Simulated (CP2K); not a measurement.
# PM3 run of CH6AsB (SMILES B[AsH]C)

What is the energy change on altering one bond length of CH6AsB at PM3? 

Program for the calculation: CP2K 2026.2.

### 1 The system as given

CH6AsB has 9 atoms, charge 0, and is taken as a singlet. As SMILES, `B[AsH]C`. Geometry: a GFN2-xTB relaxation, a rough one for these elements and not checked as a minimum.

Bond lengths: B1–As2 1.975 Å, As2–C3 1.988 Å, B1–H4 1.173 Å, B1–H5 1.171 Å, As2–H6 1.505 Å, C3–H7 1.090 Å, C3–H8 1.088 Å, C3–H9 1.089 Å. Some angles: B1–As2–C3 99.6°, B1–As2–H6 96.1°, C3–As2–H6 96.3°, As2–B1–H4 120.6°, As2–B1–H5 121.4°, As2–C3–H7 108.7°, As2–C3–H8 111.8°, As2–C3–H9 110.6°, H4–B1–H5 117.5°, H7–C3–H8 108.6°.

### 2 Energy and forces at PM3

The input, mol.inp:

```
&GLOBAL
  PROJECT_NAME mol
  RUN_TYPE ENERGY_FORCE
  PRINT_LEVEL MEDIUM
&END GLOBAL

&FORCE_EVAL
  METHOD Quickstep
  &DFT
    &QS
      METHOD PM3
      EPS_DEFAULT 1.0E-10
      &SE
        &COULOMB
          CUTOFF [angstrom] 50
          RC_RANGE [angstrom] 0
        &END COULOMB
        &EXCHANGE
          CUTOFF [angstrom] 50
          RC_RANGE [angstrom] 0
        &END EXCHANGE
      &END SE
    &END QS
    &POISSON
      PERIODIC NONE
      POISSON_SOLVER ANALYTIC
    &END POISSON
    &SCF
      SCF_GUESS ATOMIC
      EPS_SCF 1.0E-06
      MAX_SCF 80
      ADDED_MOS 2
      &DIAGONALIZATION
        ALGORITHM STANDARD
      &END DIAGONALIZATION
      &MIXING
        METHOD DIRECT_P_MIXING
        ALPHA 0.4
      &END MIXING
    &END SCF
    &PRINT
      &MOMENTS
        PERIODIC F
        REFERENCE COM
        MAX_MOMENT 1
      &END MOMENTS
      &MO ON
        ENERGIES T
        OCCUPATION_NUMBERS T
        NDIGITS 6
        &EACH
          QS_SCF 0
        &END EACH
        ADD_LAST NUMERIC
      &END MO
      &HIRSHFELD OFF
      &END HIRSHFELD
    &END PRINT
  &END DFT
  &SUBSYS
    &CELL
      ABC 14.3 15.5 15.8
      PERIODIC NONE
    &END CELL
    &COORD
      B      6.534390     8.540890     6.669740
      As     6.939700     8.548610     8.603070
      C      7.539300     6.665990     8.822970
      H      5.985100     7.629140     6.178050
      H      6.715050     9.487260     6.003940
      H      8.314900     9.146090     8.476950
      H      6.668950     6.012740     8.766560
      H      8.244300     6.373330     8.046990
      H      8.007980     6.524330     9.796060
    &END COORD
  &END SUBSYS
  &PRINT
    &FORCES ON
    &END FORCES
  &END PRINT
&END FORCE_EVAL
```

Launch:

```console
$ OMP_NUM_THREADS=1 cp2k.psmp mol.inp > mol.out
```

What it wrote:

```text
CP2K| version string:                                       CP2K version 2026.2
[...]
 GLOBAL| Method name                                                        CP2K
[...]
 GLOBAL| Run type                                                   ENERGY_FORCE
[...]
                             - Atoms:                                          9
[...]
                             - Spherical basis functions:                     18
[...]
 Number of electrons:                                                         18
[...]
     1 P_Mix/Diag. 0.40E+00    0.0     0.81790009       -10.1448951482 -1.01E+01
[...]
    18 DIIS/Diag.  0.41E-06    0.0     0.00000089       -14.4614024414 -6.87E-11
  *** SCF run converged in    18 steps ***
  Core-core repulsion energy [eV]:                            763.86202752101701
  Core Hamiltonian energy [eV]:                              -561.42284671738241
  Two-electron integral energy [eV]:                        -1191.90790748244217
  Electronic energy [eV]:                                   -1157.37680045860338
  Total energy [eV]:                                         -393.51477293758643
  Atomic reference energy [eV]:                               394.39865243393535
  Heat of formation [kcal/mol]:                                20.38274701811093
[...]
 SE_DIPOLE| Moment [Debye]         -0.42905388       0.41314166       0.77059848
 SE_DIPOLE| Derivative [a.u.]       0.00000000       0.00000000       0.00000000
 ENERGY| Total FORCE_EVAL ( QS ) energy [hartree]            -14.461402441420216
 FORCES| Atomic forces [hartree/bohr]
 FORCES|   Atom     x               y               z               |f|
 FORCES|      1  1.87124333E-03 -1.04948225E-03  9.79981537E-03   1.00319164E-02
 FORCES|      2 -5.88901093E-03 -6.15302034E-03 -8.97466972E-03   1.23727445E-02
 FORCES|      3 -9.41691694E-04  8.62013806E-04 -2.08688562E-03   2.44641424E-03
 FORCES|      4 -4.04338531E-04 -2.15568717E-03  7.35381096E-04   2.31327953E-03
 FORCES|      5  7.97324137E-04  3.11265080E-03  6.96972236E-04   3.28787029E-03
 FORCES|      6  5.17376683E-03  2.82669275E-03 -6.42818935E-04   5.93053718E-03
 FORCES|      7 -1.13337747E-03  7.73086830E-04 -2.88366532E-04   1.40191404E-03
 FORCES|      8  4.67952845E-04 -7.44334324E-04  5.50289808E-04   1.03722337E-03
 FORCES|      9  5.81314870E-05  2.52807989E-03  2.10282294E-04   2.53747628E-03
 FORCES| Sum     2.25514052E-17 -1.38777878E-16  6.24500451E-17
 FORCES| Total atomic force                                       1.53843666E-16
[...]
```

Run time: 0.82 s. Hardware: 1 thread of Intel Xeon 6975P-C (Granite Rapids), shared host; peak memory 0.18 GiB.

### 3 The distorted shape

The input, molecule.inp:

```
&global
  project molecule
  run_type ENERGY_FORCE
  print_level MEDIUM
&end global
&force_eval
  method QUICKSTEP
  &dft
    ! Quickstep
    &qs
      method PM3
      eps_default 1.0E-10
      &se
        &coulomb
          cutoff [angstrom] 50
          rc_range [angstrom] 0
        &end coulomb
        &exchange
          cutoff [angstrom] 50
          rc_range [angstrom] 0
        &end exchange
      &end se
    &end qs
    &poisson
      periodic NONE
      poisson_solver ANALYTIC
    &end poisson
    ! self-consistent field
    &scf
      scf_guess ATOMIC
      eps_scf 1.0E-06
      max_scf 80
      added_mos 2
      &diagonalization
        algorithm STANDARD
      &end diagonalization
      &mixing
        method DIRECT_P_MIXING
        alpha 0.4
      &end mixing
    &end scf
    &print
      &moments
        periodic F
        reference COM
        max_moment 1
      &end moments
      &mo ON
        energies T
        occupation_numbers T
        ndigits 6
        &each
          qs_scf 0
        &end each
        add_last NUMERIC
      &end mo
      &hirshfeld OFF
      &end hirshfeld
    &end print
  &end dft
  &subsys
    &cell
      abc 14.3 15.5 16.4
      periodic NONE
    &end cell
    &coord
      B      6.534390     8.540890     6.677823
      As     6.939700     8.548610     8.611153
      C      7.539300     6.665990     8.831053
      H      5.985100     7.629140     6.186133
      H      6.715050     9.487260     6.012023
      H      8.314900     9.146090     8.485033
      H      6.668950     6.012740     8.774643
      H      8.244300     6.373330     8.055073
      H      8.289178     6.439337    10.387977
    &end coord
  &end subsys
  ! extra output
  &print
    &forces ON
    &end forces
  &end print
&end force_eval
```

Launch:

```console
$ OMP_NUM_THREADS=1 cp2k.psmp molecule.inp > molecule.out
```

What it wrote:

```text
CP2K| version string:                                       CP2K version 2026.2
[...]
 GLOBAL| Method name                                                        CP2K
[...]
 GLOBAL| Run type                                                   ENERGY_FORCE
[...]
                             - Atoms:                                          9
[...]
                             - Spherical basis functions:                     18
[...]
 Number of electrons:                                                         18
[...]
     1 P_Mix/Diag. 0.40E+00    0.0     0.81769120       -10.2636153007 -1.03E+01
[...]
    19 DIIS/Diag.  0.19E-06    0.0     0.00000054       -14.3556007041 -1.04E-11
  *** SCF run converged in    19 steps ***
  Core-core repulsion energy [eV]:                            743.07710584814970
  Core Hamiltonian energy [eV]:                              -556.37080336241559
  Two-electron integral energy [eV]:                        -1154.68412747429647
  Electronic energy [eV]:                                   -1133.71286709956371
  Total energy [eV]:                                         -390.63576125141412
  Atomic reference energy [eV]:                               394.39865243393535
  Heat of formation [kcal/mol]:                                86.77433897587626
[...]
 SE_DIPOLE| Moment [Debye]         -0.40728053       0.42902086       0.83071446
 SE_DIPOLE| Derivative [a.u.]       0.00000000       0.00000000       0.00000000
 ENERGY| Total FORCE_EVAL ( QS ) energy [hartree]            -14.355600704125749
 FORCES| Atomic forces [hartree/bohr]
 FORCES|   Atom     x               y               z               |f|
 FORCES|      1  1.93272383E-03 -1.54203437E-03  9.62378154E-03   9.93632037E-03
 FORCES|      2 -2.72325504E-03 -9.58030392E-03 -4.60655812E-03   1.09735463E-02
 FORCES|      3  3.98530885E-02 -7.86113514E-03  8.50985139E-02   9.42964643E-02
 FORCES|      4 -3.40782847E-04 -2.19053348E-03  7.42364212E-04   2.33787821E-03
 FORCES|      5  7.90951207E-04  3.14851323E-03  8.09740103E-04   3.34580609E-03
 FORCES|      6  4.99343293E-03  3.00070923E-03 -6.51329398E-04   5.86198416E-03
 FORCES|      7  2.67488263E-03  1.64491243E-04  6.47217573E-03   7.00507767E-03
 FORCES|      8  3.46448739E-03 -1.58389288E-03  7.49404738E-03   8.40667209E-03
 FORCES|      9 -5.06455286E-02  1.64441861E-02 -1.04982735E-01   1.17714721E-01
 FORCES| Sum    -2.56739074E-16 -1.66533454E-16  0.00000000E+00
 FORCES| Total atomic force                                       3.06020169E-16
[...]
```

It took 0.84 s on 1 thread of Intel Xeon 6975P-C (Granite Rapids), shared host; peak memory 0.18 GiB.

### 4 Summary of results

Level: PM3.

| quantity | value |
| --- | --- |
| first shape: total energy | -14.46140 Eh |
| first shape: dipole moment | 0.97 D |
| first shape: HOMO energy | -9.41 eV |
| first shape: LUMO energy | -0.05 eV |
| first shape: HOMO–LUMO gap | 9.36 eV |
| first shape: heat of formation at this unrelaxed shape | 20.4 kcal/mol |
| first shape: largest force on an atom | 0.636 eV/Å |
| distorted shape: total energy | -14.35560 Eh |
| distorted shape: dipole moment | 1.02 D |
| distorted shape: HOMO energy | -9.38 eV |
| distorted shape: LUMO energy | -0.12 eV |
| distorted shape: HOMO–LUMO gap | 9.26 eV |
| distorted shape: heat of formation at this unrelaxed shape | 86.8 kcal/mol |
| distorted shape: largest force on an atom | 6.053 eV/Å |
| energy change with the C3–H9 bond stretched from 1.089 to 1.743 Å | 2.879 eV |

What this shows: One bond (distorted shape) is far stretched, which a spin-restricted single reference describes badly. With the C3–H9 bond stretched from 1.089 to 1.743 Å the energy rises by 2.88 eV (66 kcal/mol). The first shape isn't relaxed at this level, so the change isn't measured from a minimum. A restricted reference can't describe the breaking bond well at this length. The largest force (first shape) is 0.64 eV/Å: the shape isn't a stationary point for this species at this level.
